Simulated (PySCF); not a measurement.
# One shape, several levels: GaSiH4BrO (SMILES [SiH3][O][GaH][Br])

Wanted: a comparison of 6 runs (HF/STO-3G, HF/3-21G, PBE0/STO-3G, B3LYP/6-31G*, PBE0/def2-SVP) of GaSiH4BrO. Input form: a Python script.

The results are computed with PySCF 2.14.0.

## 1. Starting point

GaSiH4BrO has 8 atoms, charge 0, and is taken as a singlet. As SMILES, `[SiH3][O][GaH][Br]`. The shape is that of a PBE0-D4/def2-TZVP optimisation. This is one conformer, not always the lowest.

Bond lengths: Si1–O2 1.640 Å, O2–Ga3 1.768 Å, Ga3–Br4 2.282 Å, Si1–H5 1.488 Å, Si1–H6 1.488 Å, Si1–H7 1.485 Å, Ga3–H8 1.543 Å. Angles: Si1–O2–Ga3 137.3°, O2–Ga3–Br4 114.8°, O2–Si1–H5 111.0°, O2–Si1–H6 111.0°, O2–Si1–H7 108.0°, O2–Ga3–H8 121.4°, Br4–Ga3–H8 123.8°, H5–Si1–H6 108.6°, H5–Si1–H7 109.1°, H6–Si1–H7 109.1°.

## 2. Energy and forces at HF/STO-3G (run 1)

job.py

```python
# [SiH3][O][GaH][Br]
from pyscf import gto

mol = gto.Mole()
mol.atom = '''
Si   0.447100   1.307400  -0.066000
O    0.557100  -0.223300   0.511100
Ga  -0.311400  -1.750200   0.314900
Br  -2.088100  -1.664300  -1.114600
H    0.568300   1.328200  -1.548700
H   -0.851700   1.926600   0.312400
H    1.554700   2.100900   0.524400
H    0.124000  -3.025400   1.066500
'''
mol.basis = 'sto-3g'
mol.max_memory = 1860
mol.verbose = 3
mol.build()

hf = mol.RHF()
hf.conv_tol = 1e-10
hf.kernel()
if not hf.converged:
    hf = hf.newton().run(hf.mo_coeff, hf.mo_occ)

energy = hf.e_tot
print('Final energy', energy)
grad = hf.nuc_grad_method().kernel()
dip = hf.dip_moment()
pop, q = hf.mulliken_pop()
```

Launch:

```console
$ OMP_NUM_THREADS=1 python job.py
```

Standard output:

```text
converged SCF energy = -4807.42794634385
Final energy -4807.427946343851
[... 8 lines left out ...]
Dipole moment(X, Y, Z, Debye):  1.13701,  0.29275,  0.80255
[... 63 lines left out ...]
charge of    7H =     -0.09311
```

It took 6.6 s on 1 thread of Intel Xeon at 2.70GHz, shared host; peak memory 0.12 GiB.

## 3. Energy and gradient at HF/3-21G (run 2)

job.py

```python
from pyscf import gto, scf

mol = gto.M(
    atom=[
    ('Si', (0.447100, 1.307400, -0.066000)),
    ('O', (0.557100, -0.223300, 0.511100)),
    ('Ga', (-0.311400, -1.750200, 0.314900)),
    ('Br', (-2.088100, -1.664300, -1.114600)),
    ('H', (0.568300, 1.328200, -1.548700)),
    ('H', (-0.851700, 1.926600, 0.312400)),
    ('H', (1.554700, 2.100900, 0.524400)),
    ('H', (0.124000, -3.025400, 1.066500)),
],
    basis='3-21g',
    charge=0,
    max_memory=1860,
    spin=0,
    verbose=4,
)

mf = scf.RHF(mol)
mf.conv_tol = 1e-10
mf.kernel()
if not mf.converged:
    mf = mf.newton().run(mf.mo_coeff, mf.mo_occ)

e_final = mf.e_tot
print('E(%s) = %.9f' % ('HF', e_final))
grad = mf.nuc_grad_method().kernel()
mf.analyze()
```

Launch:

```console
$ OMP_NUM_THREADS=1 python job.py
```

Standard output:

```text
PySCF version 2.14.0

[... 87 lines left out ...]
MO #4   energy= -64.7730195702018  occ= 2
[... 13 lines left out ...]
MO #18  energy= -6.13457574414121  occ= 2
[... 13 lines left out ...]
MO #32  energy= -1.16898379945635  occ= 2
[... 13 lines left out ...]
MO #46  energy= -0.41386426123964  occ= 2
[... 13 lines left out ...]
MO #60  energy= 0.497502445917355  occ= 0
[... 13 lines left out ...]
MO #74  energy= 3.10412612365056   occ= 0
[... 85 lines left out ...]
Dipole moment(X, Y, Z, Debye):  0.84236, -0.65252,  0.87249
```

Run time: 7.5 s. Hardware: 1 thread of Intel Xeon at 2.70GHz, shared host; peak memory 0.15 GiB.

Run 3 isn't shown in full; the table further down has it.

## 4. Energy and gradient at B3LYP/6-31G(d) (spherical functions) (run 4)

job.py

```python
from pyscf import gto, dft

mol = gto.M(
    atom=[
    ('Si', (0.447100, 1.307400, -0.066000)),
    ('O', (0.557100, -0.223300, 0.511100)),
    ('Ga', (-0.311400, -1.750200, 0.314900)),
    ('Br', (-2.088100, -1.664300, -1.114600)),
    ('H', (0.568300, 1.328200, -1.548700)),
    ('H', (-0.851700, 1.926600, 0.312400)),
    ('H', (1.554700, 2.100900, 0.524400)),
    ('H', (0.124000, -3.025400, 1.066500)),
],
    verbose=3,
    max_memory=1860,
    basis='6-31g*',
)

myscf = dft.RKS(mol)
myscf.xc = 'b3lyp'
myscf.grids.level = 5
myscf.conv_tol = 1e-10
myscf.kernel()
if not myscf.converged:
    myscf = myscf.newton().run(myscf.mo_coeff, myscf.mo_occ)

e_tot = myscf.e_tot
print('E(%s) = %.9f' % ('B3LYP', e_tot))
grad = myscf.nuc_grad_method().kernel()
dip = myscf.dip_moment()
pop, q = myscf.mulliken_pop()
```

Launch:

```console
$ OMP_NUM_THREADS=1 python job.py
```

Standard output:

```text
converged SCF energy = -4865.72824259712
[... 9 lines left out ...]
Dipole moment(X, Y, Z, Debye):  0.52231, -0.76562,  0.65624
[... 113 lines left out ...]
charge of    7H =      0.11216
```

It took 75 s on 1 thread of Intel Xeon at 2.70GHz, shared host; peak memory 1 GiB.

Run 5 isn't shown in full; the table further down has it.

## 5. Energy and gradient at PBE0/def2-SVP (run 6)

run.py

```python
import pyscf.grad
from pyscf import gto, dft

mol = gto.M(
    atom='''
Si     0.844897     2.470628    -0.124722
O      1.052766    -0.421976     0.965839
Ga    -0.588461    -3.307399     0.595075
Br    -3.945937    -3.145071    -2.106289
H      1.073931     2.509934    -2.926619
H     -1.609480     3.640746     0.590350
H      2.937957     3.970126     0.990972
H      0.234326    -5.717177     2.015393
''',
    verbose=4,
    spin=0,
    basis='def2-svp',
    unit='bohr',
    max_memory=1860,
)

mf = dft.RKS(mol, xc='pbe0')
mf.conv_tol = 1e-10
mf.grids.level = 5
mf.kernel()
if not mf.converged:
    mf = mf.newton().run(mf.mo_coeff, mf.mo_occ)

etot = mf.e_tot
print('E = %.10f Eh' % etot)
grad = mf.Gradients().kernel()
mf.analyze()
```

Launch:

```console
$ OMP_NUM_THREADS=1 python run.py
```

Standard output:

```text
PySCF version 2.14.0

[... 110 lines left out ...]
MO #11  energy= -40.8002759880961  occ= 2
[... 20 lines left out ...]
MO #32  energy= -0.90326833658476  occ= 2
[... 20 lines left out ...]
MO #53  energy= 0.102972230669585  occ= 0
[... 20 lines left out ...]
MO #74  energy= 0.595779128051438  occ= 0
[... 20 lines left out ...]
MO #95  energy= 1.72883274660164   occ= 0
[... 20 lines left out ...]
MO #116 energy= 3.69790443977418   occ= 0
[... 127 lines left out ...]
Dipole moment(X, Y, Z, Debye):  0.43131, -0.89310,  0.62480
```

Run time: 59 s. Hardware: 1 thread of Intel Xeon at 2.70GHz, shared host; peak memory 1.2 GiB.

## 6. All runs side by side

```
run                               level  integration grid  Cartesian functions   energy (Eh)  dipole moment (D)  HOMO energy (eV)  LUMO energy (eV)  wall time
  1                           HF/STO-3G                 –                   no  -4807.427946               1.42             -7.66              5.10      6.6 s
  2                            HF/3-21G                 –                   no  -4838.188494               1.38            -11.26              1.41      7.5 s
  3                         PBE0/STO-3G                 5                   no  -4810.419882               1.63             -2.17              0.97       29 s
  4  B3LYP/6-31G* (spherical functions)                 5                   no  -4865.728243               1.14             -8.19             -1.66       75 s
  5  B3LYP/6-31G* (Cartesian functions)                 5                  yes  -4865.745371               1.13             -8.18             -1.65       71 s
  6                       PBE0/def2-SVP                 5                   no  -4864.776407               1.17             -8.47             -1.37       59 s
```

## 7. Results

| quantity | value |
| --- | --- |
| run 6: total energy | -4864.77641 Eh |
| run 6: dipole moment | 1.17 D |
| run 6: HOMO energy | -8.47 eV |
| run 6: LUMO energy | -1.37 eV |
| run 6: HOMO–LUMO gap | 7.10 eV |
| run 6: largest force on an atom | 0.729 eV/Å |

The dipole moment runs from 1.13 D (B3LYP/6-31G*) to 1.63 D (PBE0/STO-3G). The two ends differ in method and basis. The HOMO–LUMO gap runs from 3.14 eV (PBE0/STO-3G) to 12.76 eV (HF/STO-3G). Exact exchange widens orbital gaps. Totals of different functionals can't be ranked against each other. In runs 1, 3 the basis is minimal, so dipoles, gaps and forces are rough. All runs together took 4.1 min, the longest 75 s.
